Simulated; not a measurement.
# GaP (SC16): the structure under pressure, part 3 of 3

Aim: for GaP (SC16), follow the structure under pressure.

DFT PBEsol, scalar-relativistic, plane waves, PAW. The steps go on from the part before.

### Step 4. Cell and atoms relaxed at 12 GPa

It takes the final geometry of step 3.

input.yaml reads:

```yaml
crystal:
  lattice:
    - [6.3292167936, 0.0, 0.0]
    - [0.0, 6.3292167936, 0.0]
    - [0.0, 0.0, 6.3292167936]
  atoms:
    - { symbol: Ga, position: [0.1540744314, 0.1540744314, 0.1540744314] }
    - { symbol: Ga, position: [0.8459255686, 0.8459255686, 0.8459255686] }
    - { symbol: Ga, position: [0.3459255686, 0.8459255686, 0.6540744314] }
    - { symbol: Ga, position: [0.6540744314, 0.1540744314, 0.3459255686] }
    - { symbol: Ga, position: [0.6540744314, 0.3459255686, 0.8459255686] }
    - { symbol: Ga, position: [0.3459255686, 0.6540744314, 0.1540744314] }
    - { symbol: Ga, position: [0.8459255686, 0.6540744314, 0.3459255686] }
    - { symbol: Ga, position: [0.1540744314, 0.3459255686, 0.6540744314] }
    - { symbol: P, position: [0.6376745541, 0.6376745541, 0.6376745541] }
    - { symbol: P, position: [0.3623254459, 0.3623254459, 0.3623254459] }
    - { symbol: P, position: [0.8623254459, 0.3623254459, 0.1376745541] }
    - { symbol: P, position: [0.1376745541, 0.6376745541, 0.8623254459] }
    - { symbol: P, position: [0.1376745541, 0.8623254459, 0.3623254459] }
    - { symbol: P, position: [0.8623254459, 0.1376745541, 0.6376745541] }
    - { symbol: P, position: [0.3623254459, 0.1376745541, 0.8623254459] }
    - { symbol: P, position: [0.6376745541, 0.8623254459, 0.1376745541] }
scf:
  occupations: { method: gaussian, width: 0.03 }
output:
  forces: true
  stress: true
  eigenvalues: true
hamiltonian:
  xc: pbesol
basis:
  ecutwfc: 500
kpoints:
  mp_grid: { grid: [6, 6, 6] }
relax:
  f_tol: 0.005
  max_steps: 60
  cell: { stress_tol: 0.05, p_target: 12 }
```

Launch:

```
$ dft run input.yaml --threads 4 --pin off --max-ram 10240MiB --backend cpu --events-out ev --progress --plain --runs-dir out
```

The log of the run:

```text
Warning: RAYON_NUM_THREADS=4 ignored (pool sized by the plan → 4); use --threads N
Engine: dft, x86_64-unknown-linux-gnu
Pseudopotentials: kind: paw
Pseudopotential: Ga, paw, valence charge 13, recommended cutoff 420 eV (normal), Ga.paw
Pseudopotential: P, paw, valence charge 5, recommended cutoff 420 eV (normal), P.paw
Functional definition: PBEsol
  exchange = pbesol_x
  correlation = pbesol_c
Crystal: 16 atoms, lattice volume = 253.542 Å³
Basis set: ecut = 500 eV, 6451 PW (Γ), exchange–correlation on 96×96×96 points (8 copies of the dense FFT grid, shifted against one another)
Bands: 88, of which v1, the nominal top of the filled ones, is band 72 counted from 1 (71 counted from 0)
Symmetry: 24 space group operations
Space group: Pa-3 (ITA 205), of the structure as read, at distance tolerance 6.3e-5 Å
k-points: 24 of 216
Non-local potential: Ga, projectors of the file, l = 0: 2, l = 1: 2, l = 2: 3, l = 3: 1
Non-local potential: P, projectors of the file, l = 0: 2, l = 1: 2, l = 2: 2
PAW form: soft (Blöchl's): semilocal exchange-correlation on the pseudo side does not see the compensation charge
PAW frozen core: Ga, regenerated for the run's functional, and the local potential with it (the file was generated under x = pbe(κ = 0.804, μ = 0.2195149727645171), c = pbe(β = 0.06672455060314922))
PAW frozen core: P, regenerated for the run's functional, and the local potential with it (the file was generated under x = pbe(κ = 0.804, μ = 0.2195149727645171), c = pbe(β = 0.06672455060314922))
PAW one-centre angular grid: Ga, 590 points (default); XC on 64 Gauss nodes
PAW one-centre angular grid: P, 110 points (default); XC on 64 Gauss nodes
Initial density: superposition of atomic densities (neutral atoms: chi_scale 0, normalization atom), corrected by the library's trained network
Initial wavefunctions: pseudopotential atomic-orbital guess
Functional: x = pbesol(κ = 0.804, μ = 0.12345679012345678), c = pbesol(β = 0.046)
SCF iter   1: F=—  HF=-35868.330841 eV  |F-HF|=—  |Δ(HF+E_count)|=         —  Δρ=4.56e-3  dr2=5.72e-2  ethr=1.77e-3  ⟨swp⟩=7.7  Hψ=8788  notcnv=0  defer=31
preconditioner: auto → Resta (q_TF=auto, 2.483 Å⁻¹)  ε∞=4.9  [insulator: Δε(μ)=0.200 eV  Ē_g=14.218 eV  σ=0.030 eV  W_gap=1.00  n_scr=80 (ndim 8)  ℏωp=28.0 eV  f_vac=0.000  D(μ)=0.00/eV (n_scr^D=0)  ε∞_Penn≈4.9]
SCF iter   2: F=—  HF=-35868.311321 eV  |F-HF|=—  |Δ(HF+E_count)|=   1.95e-2  Δρ=2.08e-3  dr2=1.43e-2  ethr=3.97e-5  ⟨swp⟩=2.0  Hψ=4310  notcnv=0  defer=250
SCF iter   3: F=—  HF=-35868.307824 eV  |F-HF|=—  |Δ(HF+E_count)|=   3.50e-3  Δρ=7.59e-4  dr2=1.22e-3  ethr=9.91e-6  ⟨swp⟩=2.4  Hψ=3506  notcnv=0  defer=250
SCF iter   4: F=—  HF=-35868.307076 eV  |F-HF|=—  |Δ(HF+E_count)|=   7.48e-4  Δρ=2.71e-4  dr2=1.49e-4  ethr=8.50e-7  ⟨swp⟩=2.0  Hψ=3574  notcnv=0  defer=250
SCF iter   5: F=—  HF=-35868.307062 eV  |F-HF|=—  |Δ(HF+E_count)|=   1.42e-5  Δρ=4.81e-5  dr2=5.78e-6  ethr=1.03e-7  ⟨swp⟩=3.0  Hψ=3599  notcnv=0  defer=250
SCF iter   6: F=—  HF=-35868.307183 eV  |F-HF|=—  |Δ(HF+E_count)|=   1.21e-4  Δρ=1.03e-5  dr2=2.09e-7  ethr=4.01e-9  ⟨swp⟩=2.0  Hψ=3590  notcnv=0  defer=250
SCF iter   7: F=-35868.307183 eV  HF=-35868.307183 eV  |F-HF|=3.27e-10  |Δ(HF+E_count)|=   7.51e-8  Δρ=1.43e-6  dr2=3.53e-9  ethr=6.94e-11  ⟨swp⟩=11.9  Hψ=9826  notcnv=0
SCF 1 converged in 7 iterations: F = -35868.307183 eV  dr2 = 3.53e-9
relax step   1: F+E_penalty+E_count = -35868.30718317 eV  Δ(F+E_penalty+E_count) = +0.000e0 eV  max|allowed force component| = 3.264e-3 eV/Å  Δτ_max = 0.0000 Å  P = +16.975 GPa  Ω = 253.542 Å³  (7 SCF iters, dr2 threshold 1.00e-7 eV, accepted)
Crystal: 16 atoms, lattice volume = 261.303 Å³
Basis set: ecut = 500 eV, 6619 PW (Γ), exchange–correlation on 96×96×96 points (8 copies of the dense FFT grid, shifted against one another)
Initial density: handed on by an earlier stage of this run
Initial wavefunctions: those handed on with the density
iter 1 solved again at ethr=7.37e-6 eV; its pass at ethr=3.10e-3 eV (dr2=1.06e-2 eV) is discarded
SCF iter   1: F=—  HF=-35869.023532 eV  |F-HF|=—  |Δ(HF+E_count)|=         —  Δρ=1.97e-3  dr2=1.08e-2  ethr=7.37e-6  ⟨swp⟩=4.0  Hψ=9679  notcnv=0
preconditioner: auto → Resta (q_TF=auto, 2.470 Å⁻¹)  ε∞=4.8  [insulator: Δε(μ)=0.207 eV  Ē_g=14.139 eV  σ=0.030 eV  W_gap=1.00  n_scr=80 (ndim 8)  ℏωp=27.6 eV  f_vac=0.000  D(μ)=0.00/eV (n_scr^D=0)  ε∞_Penn≈4.8]
SCF iter   2: F=—  HF=-35869.021086 eV  |F-HF|=—  |Δ(HF+E_count)|=   2.45e-3  Δρ=1.00e-3  dr2=2.55e-3  ethr=7.37e-6  ⟨swp⟩=2.1  Hψ=2884  notcnv=0
SCF iter   3: F=—  HF=-35869.020654 eV  |F-HF|=—  |Δ(HF+E_count)|=   4.32e-4  Δρ=3.94e-4  dr2=2.38e-4  ethr=1.77e-6  ⟨swp⟩=2.0  Hψ=3840  notcnv=0
SCF iter   4: F=—  HF=-35869.020563 eV  |F-HF|=—  |Δ(HF+E_count)|=   9.17e-5  Δρ=1.11e-4  dr2=3.36e-5  ethr=1.66e-7  ⟨swp⟩=2.0  Hψ=3840  notcnv=0
SCF iter   5: F=—  HF=-35869.020566 eV  |F-HF|=—  |Δ(HF+E_count)|=   3.11e-6  Δρ=3.13e-5  dr2=2.37e-6  ethr=2.33e-8  ⟨swp⟩=2.0  Hψ=2688  notcnv=0
SCF iter   6: F=-35869.020566 eV  HF=-35869.020566 eV  |F-HF|=9.75e-9  |Δ(HF+E_count)|=   3.83e-8  Δρ=5.89e-6  dr2=4.46e-8  ethr=1.11e-9  ⟨swp⟩=9.5  Hψ=10825  notcnv=0
SCF 2 converged in 6 iterations: F = -35869.020566 eV  dr2 = 4.46e-8
relax step   2: F+E_penalty+E_count = -35869.02056586 eV  Δ(F+E_penalty+E_count) = -7.134e-1 eV  max|allowed force component| = 2.332e-2 eV/Å  Δτ_max = 0.0122 Å  P = +12.578 GPa  Ω = 261.303 Å³  energy of the carried Pulay correction = -7.210e-4 eV  (6 SCF iters, dr2 threshold 1.60e-6 eV, accepted)
Crystal: 16 atoms, lattice volume = 262.461 Å³
Basis set: ecut = 500 eV, 6667 PW (Γ), exchange–correlation on 96×96×96 points (8 copies of the dense FFT grid, shifted against one another)
iter 1 solved again at ethr=2.14e-7 eV; its pass at ethr=3.10e-3 eV (dr2=3.09e-4 eV) is discarded
SCF iter   1: F=—  HF=-35869.110546 eV  |F-HF|=—  |Δ(HF+E_count)|=         —  Δρ=4.88e-4  dr2=2.55e-4  ethr=2.14e-7  ⟨swp⟩=3.0  Hψ=8964  notcnv=0
preconditioner: auto → Resta (q_TF=auto, 2.469 Å⁻¹)  ε∞=4.8  [insulator: Δε(μ)=0.242 eV  Ē_g=14.110 eV  σ=0.030 eV  W_gap=1.00  n_scr=80 (ndim 8)  ℏωp=27.5 eV  f_vac=0.000  D(μ)=0.00/eV (n_scr^D=0)  ε∞_Penn≈4.8]
SCF iter   2: F=—  HF=-35869.110510 eV  |F-HF|=—  |Δ(HF+E_count)|=   3.64e-5  Δρ=2.59e-4  dr2=7.80e-5  ethr=1.77e-7  ⟨swp⟩=1.0  Hψ=2112  notcnv=0
SCF iter   3: F=—  HF=-35869.110503 eV  |F-HF|=—  |Δ(HF+E_count)|=   6.81e-6  Δρ=3.18e-5  dr2=1.58e-6  ethr=5.42e-8  ⟨swp⟩=3.0  Hψ=4232  notcnv=0
SCF iter   4: F=-35869.110502 eV  HF=-35869.110502 eV  |F-HF|=5.73e-7  |Δ(HF+E_count)|=   1.04e-6  Δρ=1.83e-5  dr2=6.47e-7  ethr=5.80e-10  ⟨swp⟩=9.3  Hψ=12068  notcnv=0
SCF 3 converged in 4 iterations: F = -35869.110502 eV  dr2 = 6.47e-7
relax step   3: F+E_penalty+E_count = -35869.11050158 eV  Δ(F+E_penalty+E_count) = -8.994e-2 eV  max|allowed force component| = 1.344e-2 eV/Å  Δτ_max = 0.0049 Å  P = +12.015 GPa  Ω = 262.461 Å³  energy of the carried Pulay correction = -8.268e-4 eV  (4 SCF iters, dr2 threshold 8.36e-7 eV, accepted)
[... 10 lines left out ...]
relax step   4: F+E_penalty+E_count = -35869.12133917 eV  Δ(F+E_penalty+E_count) = -1.084e-2 eV  max|allowed force component| = 4.050e-3 eV/Å  Δτ_max = 0.0051 Å  P = +11.970 GPa  Ω = 262.601 Å³  energy of the carried Pulay correction = -8.395e-4 eV  (6 SCF iters, dr2 threshold 1.13e-8 eV, accepted)
Initial wavefunctions: pseudopotential atomic-orbital guess (no wavefunctions were taken with the density)
iter 1 solved again at ethr=3.06e-7 eV; its pass at ethr=3.10e-3 eV (dr2=4.40e-4 eV) is discarded
SCF iter   1: F=—  HF=-35869.122010 eV  |F-HF|=—  |Δ(HF+E_count)|=         —  Δρ=1.81e-4  dr2=2.07e-6  ethr=3.06e-7  ⟨swp⟩=4.1  Hψ=16002  notcnv=0
preconditioner: auto → Resta (q_TF=auto, 2.468 Å⁻¹)  ε∞=4.8  [insulator: Δε(μ)=0.259 eV  Ē_g=14.107 eV  σ=0.030 eV  W_gap=1.00  n_scr=80 (ndim 8)  ℏωp=27.5 eV  f_vac=0.000  D(μ)=0.00/eV (n_scr^D=0)  ε∞_Penn≈4.8]
SCF iter   2: F=—  HF=-35869.122248 eV  |F-HF|=—  |Δ(HF+E_count)|=   2.37e-4  Δρ=9.29e-5  dr2=8.46e-7  ethr=1.44e-9  ⟨swp⟩=2.8  Hψ=3844  notcnv=0
SCF iter   3: F=—  HF=-35869.122292 eV  |F-HF|=—  |Δ(HF+E_count)|=   4.48e-5  Δρ=1.07e-5  dr2=2.53e-8  ethr=5.87e-10  ⟨swp⟩=2.0  Hψ=3471  notcnv=0
SCF iter   4: F=—  HF=-35869.122293 eV  |F-HF|=—  |Δ(HF+E_count)|=   4.62e-7  Δρ=2.10e-6  dr2=1.53e-9  ethr=1.76e-11  ⟨swp⟩=2.0  Hψ=3841  notcnv=0
SCF iter   5: F=-35869.122293 eV  HF=-35869.122293 eV  |F-HF|=7.42e-10  |Δ(HF+E_count)|=   2.08e-8  Δρ=5.67e-7  dr2=1.59e-10  ethr=1.00e-12  ⟨swp⟩=8.1  Hψ=9754  notcnv=0
SCF 5 converged in 5 iterations: F = -35869.122293 eV  dr2 = 1.59e-10
relax step   5: F+E_penalty+E_count = -35869.12229283 eV  Δ(F+E_penalty+E_count) = -9.537e-4 eV  max|allowed force component| = 4.047e-3 eV/Å  Δτ_max = 0.0000 Å  P = +11.974 GPa  Ω = 262.601 Å³  stress off target by 2.59e-2 GPa  SCF on the basis re-selected at this cell (its energy is not comparable with the rows above)  (5 SCF iters)
basis re-selected at this cell: Δ(F+E_penalty+E_count) = -9.537e-4 eV, ΔP = +0.004 GPa vs the last step (what re-selecting the basis moved, of the pressure what is left beyond the Pulay correction that the steps carried, after the strain that the cell walked since its last selection, with what the two solves' SCF thresholds leave and, on support functions, any second-order correction that the steps lacked; it is no measure of the basis error at this ecutwfc). This SCF's stress stands 2.59e-2 GPa from its target on what of the cell is left free (relax.cell.stress_tol is 5.00e-2 GPa) and its largest allowed force component is 4.05e-3 eV/Å (relax.f_tol is 5.00e-3 eV/Å): within both
SCF converged after 5 iterations
Free energy (F): -35869.122293 eV
Harris-Foulkes:  -35869.122293 eV  (|F-HF|=7.42e-10)
Internal energy: -35869.122293 eV  (E = F + TS)
E sigma→0 (E₀):  -35869.122293 eV
Fermi energy:    10.524174 eV
--- Per-component energies (eV) ---
  E_band       = -122.587953
  E_kinetic    = 1519.687734
  E_local      = -16043.024416  (includes V_loc(G=0)·N_el)
  E_nonlocal   = 3682.085170
  E_hartree    = 7516.831434
  E_xc         = -1054.213537
  E_vxc        = -973.856825  (∫ρ·V_xc dr)
  E_paw        = -20023.909931  (= ΣΔE_a)
  E_vpaw       = -3341.143695  (= ΣTr[D̂ρ^β])
  E_aug_tail   = -0.000272  (compensation charges beyond the density's cutoff)
  E_ewald      = -11473.851065
  E_core_change = 7.272591  (= ΣΔE_core)
  E_smearing   = -0.000000  (= −TS)
  E_closure    = 0.000000  (closes the sum)
  Σ components = -35869.122293   (vs F -35869.122293, Δ=0.00e0)
--- Forces (eV/Å), atoms counted from 1 ---
  atom   1  Ga     0.00404654     0.00404654     0.00404654
  atom   2  Ga    -0.00404654    -0.00404654    -0.00404654
  atom   3  Ga    -0.00404654    -0.00404654     0.00404654
  atom   4  Ga     0.00404654     0.00404654    -0.00404654
  atom   5  Ga     0.00404654    -0.00404654    -0.00404654
  atom   6  Ga    -0.00404654     0.00404654     0.00404654
  atom   7  Ga    -0.00404654     0.00404654    -0.00404654
  atom   8  Ga     0.00404654    -0.00404654     0.00404654
  atom   9  P      0.00330835     0.00330835     0.00330835
  atom  10  P     -0.00330835    -0.00330835    -0.00330835
  atom  11  P     -0.00330835    -0.00330835     0.00330835
  atom  12  P      0.00330835     0.00330835    -0.00330835
  atom  13  P      0.00330835    -0.00330835    -0.00330835
  atom  14  P     -0.00330835     0.00330835     0.00330835
  atom  15  P     -0.00330835     0.00330835    -0.00330835
  atom  16  P      0.00330835    -0.00330835     0.00330835
  max |Σ_I F_I| component: 2.39e-17 eV/Å
--- Stress (GPa, compression-positive) ---
       11.974106       0.000000       0.000000
        0.000000      11.974106      -0.000000
        0.000000      -0.000000      11.974106
  P = ⅓ Tr σ = 11.9741 GPa (119.741 kbar)
--- Band table (eV; the first three rows and the last of 24) ---
  k-point 0: bands = ["-5.1555", "-5.1555", "-5.1555", "-5.1526", "-5.0916", "-5.0916", "-5.0916", "-4.9831", "-4.9831", "-4.9831", "-4.9813", "-4.9686", "-4.9686", "-4.9686", "-4.9642", "-4.9642", "-4.9604", "-4.9604", "-4.9604", "-4.9311", "-4.9311", "-4.9311", "-4.9243", "-4.9243", "-4.9087", "-4.9087", "-4.9087", "-4.8791", "-4.8791", "-4.8791", "-4.8680", "-4.8680", "-4.8653", "-4.8653", "-4.8653", "-4.8607", "-4.8607", "-4.8418", "-4.8418", "-4.8418", "-4.0247", "-1.3404", "-1.3404", "-1.3404", "-0.5581", "-0.5581", "-0.5581", "0.3342", "2.3480", "2.3480", "2.3480", "3.3181", "3.3181", "3.3181", "4.8470", "4.8470", "5.4702", "5.7361", "5.7361", "5.7361", "6.4177", "6.4177", "6.4177", "7.2812", "7.2812", "7.2812", "8.0247", "8.4916", "8.4916", "10.3928", "10.3928", "10.3928", "10.6518", "12.9041", "12.9041", "12.9041", "13.2759", "13.6846", "13.6846", "13.6846", "13.9044", "13.9044", "13.9044", "13.9897", "13.9897", "13.9897", "14.4343", "15.6494"]
  k-point 1: bands = ["-5.1618", "-5.1592", "-5.1548", "-5.1457", "-5.1019", "-5.0973", "-5.0845", "-4.9930", "-4.9860", "-4.9840", "-4.9729", "-4.9687", "-4.9675", "-4.9675", "-4.9663", "-4.9637", "-4.9623", "-4.9581", "-4.9527", "-4.9315", "-4.9305", "-4.9292", "-4.9287", "-4.9244", "-4.9090", "-4.9061", "-4.9060", "-4.8908", "-4.8777", "-4.8776", "-4.8694", "-4.8678", "-4.8661", "-4.8653", "-4.8615", "-4.8605", "-4.8577", "-4.8448", "-4.8385", "-4.8372", "-3.9266", "-1.8469", "-1.2760", "-1.2576", "-0.5670", "-0.5079", "-0.2668", "0.2328", "2.2258", "2.2527", "2.3655", "3.1437", "3.3510", "3.8373", "4.5748", "4.9078", "5.2508", "5.8164", "5.8602", "6.0868", "6.2544", "6.2802", "6.7840", "7.1116", "7.6829", "7.6870", "7.9323", "8.4214", "8.5153", "9.6989", "10.1499", "10.2392", "10.9626", "12.3106", "12.6036", "12.8683", "13.0095", "13.3265", "13.4061", "13.4440", "13.6826", "13.8581", "13.8686", "14.5611", "14.5966", "14.7002", "14.9182", "15.0073"]
  k-point 2: bands = ["-5.1679", "-5.1662", "-5.1505", "-5.1359", "-5.1220", "-5.1101", "-5.0657", "-5.0144", "-4.9880", "-4.9805", "-4.9777", "-4.9689", "-4.9676", "-4.9655", "-4.9646", "-4.9636", "-4.9579", "-4.9527", "-4.9437", "-4.9370", "-4.9329", "-4.9315", "-4.9272", "-4.9250", "-4.9078", "-4.9019", "-4.9003", "-4.8989", "-4.8760", "-4.8741", "-4.8711", "-4.8707", "-4.8650", "-4.8643", "-4.8614", "-4.8611", "-4.8530", "-4.8508", "-4.8327", "-4.8306", "-3.6394", "-2.5624", "-1.0949", "-1.0188", "-0.6421", "-0.3746", "-0.3029", "0.0103", "2.0590", "2.2634", "2.6234", "3.0837", "3.3913", "4.0068", "4.6264", "4.7278", "5.2566", "5.6127", "6.0407", "6.1291", "6.4362", "6.8163", "7.0707", "7.1907", "7.8807", "8.0495", "8.2079", "8.3846", "8.6158", "9.0536", "9.4667", "9.8681", "11.2447", "11.4515", "11.8084", "12.3198", "12.6816", "13.2341", "13.2917", "13.3540", "13.8731", "13.8984", "14.1240", "14.3974", "14.6061", "14.6836", "15.0687", "15.0994"]
  k-point 23: bands = ["-5.1495", "-5.1495", "-5.1495", "-5.1495", "-5.1212", "-5.1212", "-5.1212", "-5.1212", "-4.9715", "-4.9715", "-4.9715", "-4.9715", "-4.9636", "-4.9636", "-4.9636", "-4.9636", "-4.9508", "-4.9508", "-4.9508", "-4.9508", "-4.9251", "-4.9251", "-4.9251", "-4.9251", "-4.8832", "-4.8832", "-4.8832", "-4.8832", "-4.8804", "-4.8804", "-4.8804", "-4.8804", "-4.8476", "-4.8476", "-4.8476", "-4.8476", "-4.8471", "-4.8471", "-4.8471", "-4.8471", "-1.8152", "-1.8152", "-1.8152", "-1.8152", "-1.3787", "-1.3787", "-1.3787", "-1.3787", "3.9530", "3.9530", "3.9530", "3.9530", "4.6884", "4.6884", "4.6884", "4.6884", "6.4716", "6.4716", "6.4716", "6.4716", "6.9060", "6.9060", "6.9060", "6.9060", "6.9348", "6.9348", "6.9348", "6.9348", "7.4947", "7.4947", "7.4947", "7.4947", "12.4972", "12.4972", "12.4972", "12.4972", "13.4050", "13.4050", "13.4050", "13.4050", "13.6454", "13.6454", "13.6454", "13.6454", "14.2992", "14.2992", "14.2992", "14.2992"]
--- Relaxed structure (4 steps of the walk, 4 accepted, 1 SCFs on fresh bases) ---
  F+E_penalty+E_count = -35869.12229283 eV   max|allowed force component| = 4.047e-3 eV/Å   (the final SCF, on the basis selected at the relaxed cell)
  cell:  # Å, volume = 262.6011 Å³
    - [6.403717873070934, 4.622231866529366e-33, 5.135813185032629e-34]
    - [5.1358131850326285e-33, 6.403717873070934, 0.0]
    - [2.5679065925163143e-34, 0.0, 6.403717873070934]
  atoms:
    - { symbol: Ga, position: [0.15485352069973418, 0.15485352069973418, 0.15485352069973418] }
    - { symbol: Ga, position: [0.8451464793002658, 0.8451464793002658, 0.8451464793002658] }
    - { symbol: Ga, position: [0.34514647930026576, 0.8451464793002658, 0.6548535206997342] }
    - { symbol: Ga, position: [0.6548535206997342, 0.15485352069973418, 0.34514647930026576] }
    - { symbol: Ga, position: [0.6548535206997342, 0.34514647930026576, 0.8451464793002658] }
    - { symbol: Ga, position: [0.34514647930026576, 0.6548535206997342, 0.15485352069973418] }
    - { symbol: Ga, position: [0.8451464793002658, 0.6548535206997342, 0.34514647930026576] }
    - { symbol: Ga, position: [0.15485352069973418, 0.34514647930026576, 0.6548535206997342] }
    - { symbol: P, position: [0.6383666742322103, 0.6383666742322103, 0.6383666742322103] }
    - { symbol: P, position: [0.3616333257677897, 0.3616333257677897, 0.3616333257677897] }
    - { symbol: P, position: [0.8616333257677897, 0.3616333257677897, 0.13836667423221027] }
    - { symbol: P, position: [0.13836667423221027, 0.6383666742322103, 0.8616333257677897] }
    - { symbol: P, position: [0.13836667423221027, 0.8616333257677897, 0.3616333257677897] }
    - { symbol: P, position: [0.8616333257677897, 0.13836667423221027, 0.6383666742322103] }
    - { symbol: P, position: [0.3616333257677897, 0.13836667423221027, 0.8616333257677897] }
    - { symbol: P, position: [0.6383666742322103, 0.8616333257677897, 0.13836667423221027] }
```

Wall time 29 s (4 threads of Intel Xeon 6975P-C (Granite Rapids), shared host); peak memory 1.3 GiB.

Relaxation path:

```
step  E - E(step 1) (eV/cell)  largest force component (eV/Å)  pressure (GPa)  volume (Å³)
   1                   0.0000                          0.0033           16.97       253.54
   2                  -0.7134                          0.0233           12.58       261.30
   3                  -0.8033                          0.0134           12.02       262.46
   4                  -0.8142                          0.0040           11.97       262.60
   5                  -0.8151                          0.0040           11.97       262.60
```

Step 1 is the start. Step 5 repeats the geometry before it on a plane-wave basis chosen anew for that cell, so its energy need not be comparable with the rows above.

«Before» is this run's own start.

|  | before | after | change |
| --- | --- | --- | --- |
| a (Å) | 6.329 | 6.404 | +1.2 % |
| b (Å) | 6.329 | 6.404 | +1.2 % |
| c (Å) | 6.329 | 6.404 | +1.2 % |
| volume (Å³/atom) | 15.85 | 16.41 | +3.6 % |
| shortest distance (Å) | 2.271 | 2.294 | +1.0 % |
| space group (0.01 Å) | Pa-3 | Pa-3 | same |

The run keeps the 24 symmetry operations of the start, so it could not have lowered the symmetry.

### Step 5. The runs side by side

The summary covers parts 1 to 3.

| step | volume (Å³/atom) | pressure (GPa) | energy above the lowest (meV/atom) | gap on the mesh (eV) | time |
| --- | --- | --- | --- | --- | --- |
| 2 | 15.36 | 22.0 | 109.5 | 0.21 | 33 s |
| 3 | 15.85 | 17.0 | 50.9 | 0.24 | 27 s |
| 4 | 16.41 | 12.0 | 0.0 | 0.26 | 29 s |

**Reading.** From 12 to 22 GPa the volume falls by 6.4 %, and the gap on the mesh goes from 0.26 eV to 0.21 eV. The space group stays Pa-3, which the runs' symmetry holds.
